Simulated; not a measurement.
# Si3SnO8: the cell at several levels of theory, part 2 of 3

The system is Si3SnO8 built on the rutile host prototype, a generated structure that needn't be the ground state.

Plane waves.

**3. r2SCAN: cell and atoms**

The cell of step 2 is the starting point.

File input.yaml:

```yaml
crystal:
  lattice:
    - [3.0478096966, -3.1453703698, 0.0]
    - [3.0478096966, 3.1453703698, 0.0]
    - [0.0, 0.0, 5.6967877111]
  atoms:
    - { symbol: Si, position: [0.5, 0.5, 0.2614178193] }
    - { symbol: Sn, position: [0.0, 0.0, 0.0] }
    - { symbol: O, position: [0.2035100384, 0.2035100384, 0.2776694321] }
    - { symbol: O, position: [0.7964899616, 0.7964899616, 0.2776694321] }
    - { symbol: O, position: [0.674262936, 0.325737064, 0.0] }
    - { symbol: O, position: [0.325737064, 0.674262936, 0.0] }
    - { symbol: Si, position: [0.5, 0.5, 0.7385821807] }
    - { symbol: Si, position: [0.0, 0.0, 0.5] }
    - { symbol: O, position: [0.2035100384, 0.2035100384, 0.7223305679] }
    - { symbol: O, position: [0.7964899616, 0.7964899616, 0.7223305679] }
    - { symbol: O, position: [0.6928668091, 0.3071331909, 0.5] }
    - { symbol: O, position: [0.3071331909, 0.6928668091, 0.5] }
kpoints:
  mp_grid: { grid: [6, 6, 4] }
hamiltonian:
  xc: r2scan
scf:
  occupations: { method: fermi_dirac, width: 0.02 }
relax:
  f_tol: 0.005
  cell: {}
```

Standard output:

```text
Engine: dft, x86_64-unknown-linux-gnu
Pseudopotentials: kind: paw
Pseudopotential: Si, paw, valence charge 4, recommended cutoff 500 eV (meta_gga), Si.paw
Pseudopotential: Sn, paw, valence charge 14, recommended cutoff 500 eV (meta_gga), Sn.paw
Pseudopotential: O, paw, valence charge 6, recommended cutoff 500 eV (meta_gga), O.paw
Functional definition: r2SCAN
  parameter k0 = 0.174
  parameter k1 = 0.065
  parameter a1 = 4.9479
  exchange = r2scan_x(k0 = k0, k1 = k1, a1 = a1)
  correlation = r2scan_c
Crystal: 12 atoms, lattice volume = 109.224 Å³
Basis set: ecut = 500 eV, 2741 PW (Γ), exchange–correlation on 128×128×180 points (64 copies of the dense FFT grid, shifted against one another)
Bands: 49, of which v1, the nominal top of the filled ones, is band 37 counted from 1 (36 counted from 0)
Symmetry: 8 space group operations
Space group: Cmmm (ITA 65), of the structure as read, at distance tolerance 4.8e-5 Å
k-points: 39 of 144
Non-local potential: Si, projectors of the file, l = 0: 2, l = 1: 2, l = 2: 2
Non-local potential: Sn, projectors of the file, l = 0: 2, l = 1: 2, l = 2: 2, l = 3: 2
Non-local potential: O, projectors of the file, l = 0: 2, l = 1: 2, l = 2: 1
PAW form: soft (Blöchl's): semilocal exchange-correlation on the pseudo side does not see the compensation charge
PAW frozen core: Si, regenerated for the run's functional (the file was generated under x = pbe(κ = 0.804, μ = 0.2195149727645171), c = pbe(β = 0.06672455060314922))
PAW frozen core: Sn, regenerated for the run's functional (the file was generated under x = pbe(κ = 0.804, μ = 0.2195149727645171), c = pbe(β = 0.06672455060314922))
PAW frozen core: O, regenerated for the run's functional (the file was generated under x = pbe(κ = 0.804, μ = 0.2195149727645171), c = pbe(β = 0.06672455060314922))
PAW one-centre angular grid: Si, 302 points (default); XC on 160 Gauss nodes
PAW one-centre angular grid: Sn, 590 points (default); XC on 249 of its mesh's 2787 points in the sphere
PAW one-centre angular grid: O, 302 points (default); XC on 160 Gauss nodes
Initial density: superposition of atomic densities (neutral atoms: chi_scale 0, normalization atom), corrected by the library's trained network
Initial wavefunctions: pseudopotential atomic-orbital guess
Functional: x = r2scan, c = r2scan; τ floored in thin density (d = 2e-4 eV/Å³)
SCF iter   1: F=—  HF=-12513.292857 eV  |F-HF|=—  |Δ(HF+E_count)|=         —  Δρ=1.10e-2  dr2=1.26e-1  dr2_τ=7.91e-1  ethr=1.77e-3  ⟨swp⟩=7.5  Hψ=9159  notcnv=0  defer=65
preconditioner: auto → Resta (q_TF=auto, 2.557 Å⁻¹)  ε∞=3.4  [insulator: Δε(μ)=3.901 eV  Ē_g=19.867 eV  σ=0.020 eV  W_gap=1.00  n_scr=28 (ndim 8)  ℏωp=30.6 eV  f_vac=0.000  D(μ)=0.00/eV (n_scr^D=0)  ε∞_Penn≈3.4]
SCF iter   2: F=—  HF=-12513.735876 eV  |F-HF|=—  |Δ(HF+E_count)|=   4.43e-1  Δρ=6.98e-3  dr2=3.85e-2  dr2_τ=2.01e-3  ethr=1.70e-4  ⟨swp⟩=3.2  Hψ=4128  notcnv=0  defer=174
SCF iter   3: F=—  HF=-12513.732350 eV  |F-HF|=—  |Δ(HF+E_count)|=   3.53e-3  Δρ=1.46e-3  dr2=1.62e-3  dr2_τ=3.55e-4  ethr=5.21e-5  ⟨swp⟩=3.0  Hψ=3109  notcnv=0  defer=57
automatic band count: iteration 3 solves 46 bands in place of 49: the levels show a gap, and the empty bands left out lie too high to hold charge; the band table lists the bands solved (type scf.n_extra_bands for more)
SCF iter   4: F=—  HF=-12513.732253 eV  |F-HF|=—  |Δ(HF+E_count)|=   9.69e-5  Δρ=7.56e-4  dr2=4.25e-4  dr2_τ=9.44e-5  ethr=2.19e-6  ⟨swp⟩=2.0  Hψ=3302  notcnv=0  defer=57
SCF iter   5: F=—  HF=-12513.731995 eV  |F-HF|=—  |Δ(HF+E_count)|=   2.58e-4  Δρ=1.87e-4  dr2=2.94e-5  dr2_τ=1.59e-6  ethr=5.74e-7  ⟨swp⟩=2.0  Hψ=2666  notcnv=0  defer=57
SCF iter   6: F=—  HF=-12513.732260 eV  |F-HF|=—  |Δ(HF+E_count)|=   2.66e-4  Δρ=5.72e-5  dr2=2.63e-6  dr2_τ=2.80e-7  ethr=3.97e-8  ⟨swp⟩=2.0  Hψ=2820  notcnv=0  defer=57
SCF iter   7: F=—  HF=-12513.732260 eV  |F-HF|=—  |Δ(HF+E_count)|=   3.81e-7  Δρ=1.44e-5  dr2=1.68e-7  dr2_τ=2.81e-8  ethr=3.55e-9  ⟨swp⟩=2.0  Hψ=2763  notcnv=0  defer=57
SCF iter   8: F=-12513.732260 eV  HF=-12513.732260 eV  |F-HF|=1.86e-9  |Δ(HF+E_count)|=   4.61e-9  Δρ=4.15e-6  dr2=1.45e-8  dr2_τ=2.24e-9  ethr=1.35e-10  ⟨swp⟩=4.5  Hψ=6179  notcnv=0
SCF 1 converged in 8 iterations: F = -12513.732260 eV  dr2 = 1.45e-8
relax step   1: F+E_penalty+E_count = -12513.73225982 eV  Δ(F+E_penalty+E_count) = +0.000e0 eV  max|allowed force component| = 1.144e-1 eV/Å  Δτ_max = 0.0000 Å  P = -8.950 GPa  Ω = 109.224 Å³  (8 SCF iters, dr2 threshold 1.00e-7 eV, accepted)
Crystal: 12 atoms, lattice volume = 107.086 Å³
Basis set: ecut = 500 eV, 2673 PW (Γ), exchange–correlation on 128×128×180 points (64 copies of the dense FFT grid, shifted against one another)
Initial density: handed on by an earlier stage of this run
Initial wavefunctions: those handed on with the density
iter 1 solved again at ethr=2.10e-5 eV; its pass at ethr=3.10e-3 eV (dr2=1.55e-2 eV) is discarded
SCF iter   1: F=—  HF=-12513.803095 eV  |F-HF|=—  |Δ(HF+E_count)|=         —  Δρ=4.17e-3  dr2=1.54e-2  dr2_τ=3.72e-2  ethr=2.10e-5  ⟨swp⟩=2.4  Hψ=9053  notcnv=0
automatic band count: iteration 1 solves 42 bands in place of 49: the levels show a gap, and the empty bands left out lie too high to hold charge; the band table lists the bands solved (type scf.n_extra_bands for more)
preconditioner: auto → Resta (q_TF=auto, 2.565 Å⁻¹)  ε∞=4.0  [insulator: Δε(μ)=4.194 eV  Ē_g=17.940 eV  σ=0.020 eV  W_gap=1.00  n_scr=28 (ndim 8)  ℏωp=30.9 eV  f_vac=0.000  D(μ)=0.00/eV (n_scr^D=0)  ε∞_Penn≈4.0]
SCF iter   2: F=—  HF=-12513.815848 eV  |F-HF|=—  |Δ(HF+E_count)|=   1.28e-2  Δρ=1.61e-3  dr2=2.43e-3  dr2_τ=2.11e-4  ethr=2.08e-5  ⟨swp⟩=2.9  Hψ=3062  notcnv=0
SCF iter   3: F=—  HF=-12513.815718 eV  |F-HF|=—  |Δ(HF+E_count)|=   1.31e-4  Δρ=5.33e-4  dr2=2.32e-4  dr2_τ=1.45e-5  ethr=3.28e-6  ⟨swp⟩=2.1  Hψ=2988  notcnv=0
SCF iter   4: F=—  HF=-12513.815801 eV  |F-HF|=—  |Δ(HF+E_count)|=   8.37e-5  Δρ=8.61e-5  dr2=9.07e-6  dr2_τ=6.72e-7  ethr=3.13e-7  ⟨swp⟩=2.3  Hψ=3075  notcnv=0
SCF iter   5: F=-12513.815801 eV  HF=-12513.815801 eV  |F-HF|=4.50e-7  |Δ(HF+E_count)|=   1.92e-7  Δρ=3.15e-5  dr2=7.69e-7  dr2_τ=8.82e-8  ethr=1.62e-9  ⟨swp⟩=5.0  Hψ=6959  notcnv=0
SCF 2 converged in 5 iterations: F = -12513.815801 eV  dr2 = 7.69e-7
relax step   2: F+E_penalty+E_count = -12513.81580103 eV  Δ(F+E_penalty+E_count) = -8.354e-2 eV  max|allowed force component| = 2.456e-1 eV/Å  Δτ_max = 0.0084 Å  P = -3.656 GPa  Ω = 107.086 Å³  energy of the carried Pulay correction = +1.278e-3 eV  (5 SCF iters, dr2 threshold 1.20e-6 eV, accepted)
Crystal: 12 atoms, lattice volume = 105.555 Å³
Basis set: ecut = 500 eV, 2665 PW (Γ), exchange–correlation on 128×128×180 points (64 copies of the dense FFT grid, shifted against one another)
iter 1 solved again at ethr=1.05e-5 eV; its pass at ethr=3.10e-3 eV (dr2=7.80e-3 eV) is discarded
SCF iter   1: F=—  HF=-12513.829722 eV  |F-HF|=—  |Δ(HF+E_count)|=         —  Δρ=3.10e-3  dr2=8.03e-3  dr2_τ=2.14e-2  ethr=1.05e-5  ⟨swp⟩=2.4  Hψ=9000  notcnv=0
automatic band count: iteration 1 solves 42 bands in place of 49: the levels show a gap, and the empty bands left out lie too high to hold charge; the band table lists the bands solved (type scf.n_extra_bands for more)
preconditioner: auto → Resta (q_TF=auto, 2.571 Å⁻¹)  ε∞=3.9  [insulator: Δε(μ)=4.376 eV  Ē_g=18.118 eV  σ=0.020 eV  W_gap=1.00  n_scr=28 (ndim 8)  ℏωp=31.1 eV  f_vac=0.000  D(μ)=0.00/eV (n_scr^D=0)  ε∞_Penn≈3.9]
SCF iter   2: F=—  HF=-12513.836769 eV  |F-HF|=—  |Δ(HF+E_count)|=   7.05e-3  Δρ=1.24e-3  dr2=1.36e-3  dr2_τ=1.22e-4  ethr=1.05e-5  ⟨swp⟩=2.0  Hψ=2998  notcnv=0
SCF iter   3: F=—  HF=-12513.836720 eV  |F-HF|=—  |Δ(HF+E_count)|=   4.83e-5  Δρ=4.00e-4  dr2=1.28e-4  dr2_τ=8.50e-6  ethr=1.84e-6  ⟨swp⟩=2.6  Hψ=2872  notcnv=0
SCF iter   4: F=—  HF=-12513.836810 eV  |F-HF|=—  |Δ(HF+E_count)|=   8.96e-5  Δρ=5.57e-5  dr2=3.72e-6  dr2_τ=3.42e-7  ethr=1.73e-7  ⟨swp⟩=2.5  Hψ=3048  notcnv=0
SCF iter   5: F=-12513.836810 eV  HF=-12513.836810 eV  |F-HF|=1.77e-7  |Δ(HF+E_count)|=   4.72e-7  Δρ=2.19e-5  dr2=3.43e-7  dr2_τ=4.76e-8  ethr=1.62e-9  ⟨swp⟩=5.0  Hψ=6625  notcnv=0
SCF 3 converged in 5 iterations: F = -12513.836810 eV  dr2 = 3.43e-7
relax step   3: F+E_penalty+E_count = -12513.83681027 eV  Δ(F+E_penalty+E_count) = -2.101e-2 eV  max|allowed force component| = 8.373e-2 eV/Å  Δτ_max = 0.0056 Å  P = +0.247 GPa  Ω = 105.555 Å³  energy of the carried Pulay correction = +2.209e-3 eV  (5 SCF iters, dr2 threshold 1.20e-6 eV, accepted)
[... 9 lines left out ...]
relax step   4: F+E_penalty+E_count = -12513.83748542 eV  Δ(F+E_penalty+E_count) = -6.751e-4 eV  max|allowed force component| = 3.307e-2 eV/Å  Δτ_max = 0.0017 Å  P = +0.089 GPa  Ω = 105.577 Å³  energy of the carried Pulay correction = +2.196e-3 eV  (4 SCF iters, dr2 threshold 6.13e-7 eV, accepted)
[... 9 lines left out ...]
relax step   5: F+E_penalty+E_count = -12513.83766960 eV  Δ(F+E_penalty+E_count) = -1.842e-4 eV  max|allowed force component| = 1.575e-2 eV/Å  Δτ_max = 0.0022 Å  P = -0.000 GPa  Ω = 105.569 Å³  energy of the carried Pulay correction = +2.201e-3 eV  (4 SCF iters, dr2 threshold 2.89e-7 eV, accepted)
[... 8 lines left out ...]
relax step   6: F+E_penalty+E_count = -12513.83767354 eV  Δ(F+E_penalty+E_count) = -3.938e-6 eV  max|allowed force component| = 1.973e-2 eV/Å  Δτ_max = 0.0006 Å  P = +0.004 GPa  Ω = 105.555 Å³  energy of the carried Pulay correction = +2.209e-3 eV  (4 SCF iters, dr2 threshold 4.10e-8 eV, rejected (line search))
[... 11 lines left out ...]
relax step   7: F+E_penalty+E_count = -12513.83770610 eV  Δ(F+E_penalty+E_count) = -3.650e-5 eV  max|allowed force component| = 7.584e-4 eV/Å  Δτ_max = 0.0003 Å  P = +0.000 GPa  Ω = 105.560 Å³  energy of the carried Pulay correction = +2.207e-3 eV  (6 SCF iters, accepted)
Initial wavefunctions: pseudopotential atomic-orbital guess (no wavefunctions were taken with the density)
iter 1 solved again at ethr=1.34e-7 eV; its pass at ethr=3.10e-3 eV (dr2=9.88e-5 eV) is discarded
SCF iter   1: F=—  HF=-12513.835086 eV  |F-HF|=—  |Δ(HF+E_count)|=         —  Δρ=1.22e-4  dr2=1.48e-6  dr2_τ=6.10e-6  ethr=1.34e-7  ⟨swp⟩=5.9  Hψ=16675  notcnv=0  defer=1
preconditioner: auto → Resta (q_TF=auto, 2.571 Å⁻¹)  ε∞=3.4  [insulator: Δε(μ)=4.351 eV  Ē_g=20.243 eV  σ=0.020 eV  W_gap=1.00  n_scr=28 (ndim 8)  ℏωp=31.1 eV  f_vac=0.000  D(μ)=0.00/eV (n_scr^D=0)  ε∞_Penn≈3.4]
SCF iter   2: F=—  HF=-12513.835182 eV  |F-HF|=—  |Δ(HF+E_count)|=   9.61e-5  Δρ=6.32e-5  dr2=4.09e-7  dr2_τ=4.91e-7  ethr=2.00e-9  ⟨swp⟩=2.2  Hψ=3297  notcnv=0
SCF iter   3: F=—  HF=-12513.835183 eV  |F-HF|=—  |Δ(HF+E_count)|=   8.30e-7  Δρ=7.36e-6  dr2=2.53e-8  dr2_τ=8.13e-9  ethr=5.53e-10  ⟨swp⟩=2.2  Hψ=3200  notcnv=0
SCF iter   4: F=—  HF=-12513.835183 eV  |F-HF|=—  |Δ(HF+E_count)|=   3.06e-9  Δρ=9.75e-7  dr2=4.94e-10  dr2_τ=1.02e-10  ethr=3.42e-11  ⟨swp⟩=2.0  Hψ=2790  notcnv=0
SCF iter   5: F=-12513.835183 eV  HF=-12513.835183 eV  |F-HF|=1.82e-12  |Δ(HF+E_count)|=  5.35e-10  Δρ=2.15e-7  dr2=2.62e-11  dr2_τ=7.70e-12  ethr=1.00e-12  ⟨swp⟩=9.1  Hψ=8773  notcnv=0
SCF 8 converged in 5 iterations: F = -12513.835183 eV  dr2 = 2.62e-11
relax step   8: F+E_penalty+E_count = -12513.83518258 eV  Δ(F+E_penalty+E_count) = +2.524e-3 eV  max|allowed force component| = 7.369e-4 eV/Å  Δτ_max = 0.0000 Å  P = +0.029 GPa  Ω = 105.560 Å³  stress off target by 3.33e-2 GPa  SCF on the basis re-selected at this cell (its energy is not comparable with the rows above)  (5 SCF iters)
basis re-selected at this cell: Δ(F+E_penalty+E_count) = +2.524e-3 eV, ΔP = +0.029 GPa vs the last step (what re-selecting the basis moved, of the pressure what is left beyond the Pulay correction that the steps carried, after the strain that the cell walked since its last selection, with what the two solves' SCF thresholds leave and, on support functions, any second-order correction that the steps lacked; it is no measure of the basis error at this ecutwfc). This SCF's stress stands 3.33e-2 GPa from its target on what of the cell is left free (relax.cell.stress_tol is 5.00e-2 GPa) and its largest allowed force component is 7.37e-4 eV/Å (relax.f_tol is 5.00e-3 eV/Å): within both
SCF converged after 5 iterations
Free energy (F): -12513.835183 eV
Harris-Foulkes:  -12513.835183 eV  (|F-HF|=1.82e-12)
Internal energy: -12513.835183 eV  (E = F + TS)
E sigma→0 (E₀):  -12513.835183 eV
Fermi energy:    12.223715 eV
--- Per-component energies (eV) ---
  E_band       = -0.407093
  E_kinetic    = 1770.047138
  E_local      = -3302.631881  (includes V_loc(G=0)·N_el)
  E_nonlocal   = 412.117467
  E_hartree    = 1429.790004
  E_xc         = -1122.981420
  E_vxc        = -1110.692621  (∫ρ·V_xc dr)
  E_paw        = -7017.606733  (= ΣΔE_a)
  E_vpaw       = -696.350142  (= ΣTr[D̂ρ^β])
  E_aug_tail   = 0.008422  (compensation charges beyond the density's cutoff)
  E_vtau       = 67.514405  (kinetic-family band-sum trace: ∫τ·v_τ [+ j·A + Jᵃ·Aᵃ] dr)
  E_ewald      = -4682.828674
  E_core_change = 0.250494  (= ΣΔE_core)
  E_smearing   = -0.000000  (= −TS)
  E_closure    = -0.000000  (closes the sum)
  Σ components = -12513.835183   (vs F -12513.835183, Δ=0.00e0)
--- Forces (eV/Å), atoms counted from 1 ---
  atom   1  Si     0.00000000    -0.00000000     0.00073695
  atom   2  Sn    -0.00000000    -0.00000000     0.00000000
  atom   3  O     -0.00032005    -0.00000000     0.00027537
  atom   4  O      0.00032005     0.00000000     0.00027537
  atom   5  O     -0.00000000    -0.00036206     0.00000000
  atom   6  O      0.00000000     0.00036206     0.00000000
  atom   7  Si    -0.00000000     0.00000000    -0.00073695
  atom   8  Si     0.00000000    -0.00000000     0.00000000
  atom   9  O     -0.00032005    -0.00000000    -0.00027537
  atom  10  O      0.00032005     0.00000000    -0.00027537
  atom  11  O      0.00000000    -0.00060783     0.00000000
  atom  12  O     -0.00000000     0.00060783     0.00000000
  max |Σ_I F_I| component: 1.08e-19 eV/Å
--- Stress (GPa, compression-positive) ---
        0.025941      -0.000000       0.000000
       -0.000000       0.028998       0.000000
        0.000000       0.000000       0.033344
  P = ⅓ Tr σ = 0.0294 GPa (0.294 kbar)
--- Band table (eV; the first three rows and the last of 39) ---
  k-point 0: bands = ["-12.7251", "-12.0910", "-12.0340", "-11.0037", "-10.9316", "-10.9189", "-10.3756", "-9.8744", "-9.7608", "-9.0513", "-8.4747", "-8.3393", "-8.0058", "-0.4143", "0.6409", "1.4575", "3.1885", "3.9734", "4.1091", "4.1373", "4.2989", "4.4221", "4.5140", "4.9483", "5.1169", "5.8755", "6.6331", "6.9504", "7.0791", "7.4834", "7.6195", "7.6433", "7.6465", "7.9366", "9.0950", "9.3095", "10.0482", "14.3992", "16.5579", "17.8839", "18.3848", "19.3524", "19.4240", "21.1223", "21.7168", "22.4144", "22.7511", "23.7037", "23.7410"]
  k-point 1: bands = ["-12.5343", "-12.1357", "-12.0283", "-11.1692", "-10.9330", "-10.9189", "-10.8942", "-9.6511", "-9.2397", "-8.9727", "-8.5658", "-8.3461", "-8.2327", "-0.5127", "0.3902", "2.4428", "3.4649", "3.5467", "4.2917", "4.4883", "4.5004", "4.6549", "4.6630", "4.7724", "5.1081", "5.5137", "6.1599", "6.2183", "6.5908", "6.9916", "7.1588", "7.8962", "8.0017", "8.2420", "9.0047", "9.3732", "9.8977", "15.1547", "17.0464", "18.7208", "18.7500", "19.0015", "20.3893", "20.4362", "21.3496", "22.0540", "23.1722", "23.5351", "23.6251"]
  k-point 2: bands = ["-12.1770", "-12.0851", "-12.0638", "-11.7863", "-10.9459", "-10.9344", "-10.9188", "-9.3302", "-8.9556", "-8.7783", "-8.7725", "-8.5596", "-8.3487", "-0.6272", "0.3917", "3.1872", "3.8710", "3.9150", "4.2559", "4.3956", "4.4318", "4.5366", "4.9077", "5.3999", "5.4082", "5.4934", "5.5957", "5.6942", "5.8131", "5.8770", "6.4062", "8.1322", "8.3610", "8.7981", "8.8457", "9.3685", "9.6463", "16.0632", "17.1662", "19.1335", "19.5917", "19.7381", "20.4470", "20.6461", "20.9801", "21.0339", "23.0214", "23.6131", "23.6727"]
  k-point 38: bands = ["-12.4262", "-12.2330", "-11.2615", "-11.0009", "-10.9438", "-10.8949", "-10.1214", "-9.9690", "-9.5191", "-9.3854", "-9.0311", "-9.0089", "-8.7283", "0.7318", "1.0400", "1.7403", "1.8951", "3.7596", "3.9214", "4.0921", "4.2606", "4.8474", "5.0191", "5.4797", "5.5058", "5.6326", "6.1960", "6.5915", "6.7599", "7.6720", "7.9058", "8.1416", "8.1465", "8.5152", "8.7224", "8.7476", "9.1044", "16.3012", "17.9978", "18.0325", "18.9367", "20.2496", "20.2705", "21.6695", "21.8993", "22.1580", "22.2343", "22.6683", "23.1309"]
--- Relaxed structure (7 steps of the walk, 6 accepted, 1 SCFs on fresh bases) ---
  F+E_penalty+E_count = -12513.83518258 eV   max|allowed force component| = 7.369e-4 eV/Å   (the final SCF, on the basis selected at the relaxed cell)
  cell:  # Å, volume = 105.5595 Å³
    - [3.0101726020607047, -3.1048833784290957, 0.0]
    - [3.0101726020607047, 3.1048833784290957, 0.0]
    - [0.0, 0.0, 5.647168535342129]
  atoms:
    - { symbol: Si, position: [0.5, 0.5, 0.26128010311643857] }
    - { symbol: Sn, position: [-1.9736816557325114e-20, 2.0477924024937423e-20, -7.929923460585903e-21] }
    - { symbol: O, position: [0.2042584784221601, 0.2042584784221601, 0.2772707033102983] }
    - { symbol: O, position: [0.7957415215778396, 0.7957415215778396, 0.2772707033102983] }
    - { symbol: O, position: [0.6750482620794197, 0.3249517379205803, -7.929923460585903e-21] }
    - { symbol: O, position: [0.3249517379205803, 0.6750482620794197, -7.929923460585903e-21] }
    - { symbol: Si, position: [0.5, 0.5, 0.7387198968835614] }
    - { symbol: Si, position: [-1.9736816557325114e-20, 2.0477924024937423e-20, 0.5] }
    - { symbol: O, position: [0.2042584784221601, 0.2042584784221601, 0.7227292966897019] }
    - { symbol: O, position: [0.7957415215778396, 0.7957415215778396, 0.7227292966897019] }
    - { symbol: O, position: [0.6942356133976976, 0.30576438660230243, 0.5] }
    - { symbol: O, position: [0.30576438660230243, 0.6942356133976976, 0.5] }
```

Wall time 16 s (1 × NVIDIA H100 80GB HBM3 with 2 threads of AMD EPYC 7R13 (Zen 3), shared host); peak host memory 1.1 GiB.

Ionic steps:

```csv
step,energy change (meV/atom),largest force (eV/Å),pressure (GPa),volume (Å³/atom)
1,0.0,0.1144,-8.95,9.102
2,-7.0,0.2456,-3.66,8.924
3,-8.7,0.0837,0.25,8.796
4,-8.8,0.0331,0.09,8.798
5,-8.8,0.0158,0.00,8.797
6*,-8.8,0.0197,0.00,8.796
7,-8.8,0.0008,0.00,8.797
8,-8.6,0.0007,0.03,8.797
```

A star marks a trial step that the optimiser took back.

Step 8 solves the same cell on a plane-wave basis chosen anew, so the energy can jump there without a move.

The table lists every geometry solved, with passes on a fresh basis, whose energies don't compare exactly with the rows above.

|  | before | after | change |
| --- | --- | --- | --- |
| a (Å) | 6.096 | 6.020 | -1.23 % |
| b (Å) | 6.291 | 6.210 | -1.29 % |
| c (Å) | 5.697 | 5.647 | -0.87 % |
| volume (Å³/atom) | 9.102 | 8.797 | -3.36 % |
| shortest distance (Å) | 1.773 | 1.759 | -0.78 % |
| space group | Cmmm | Cmmm | same |

[end of part 2 of 3]
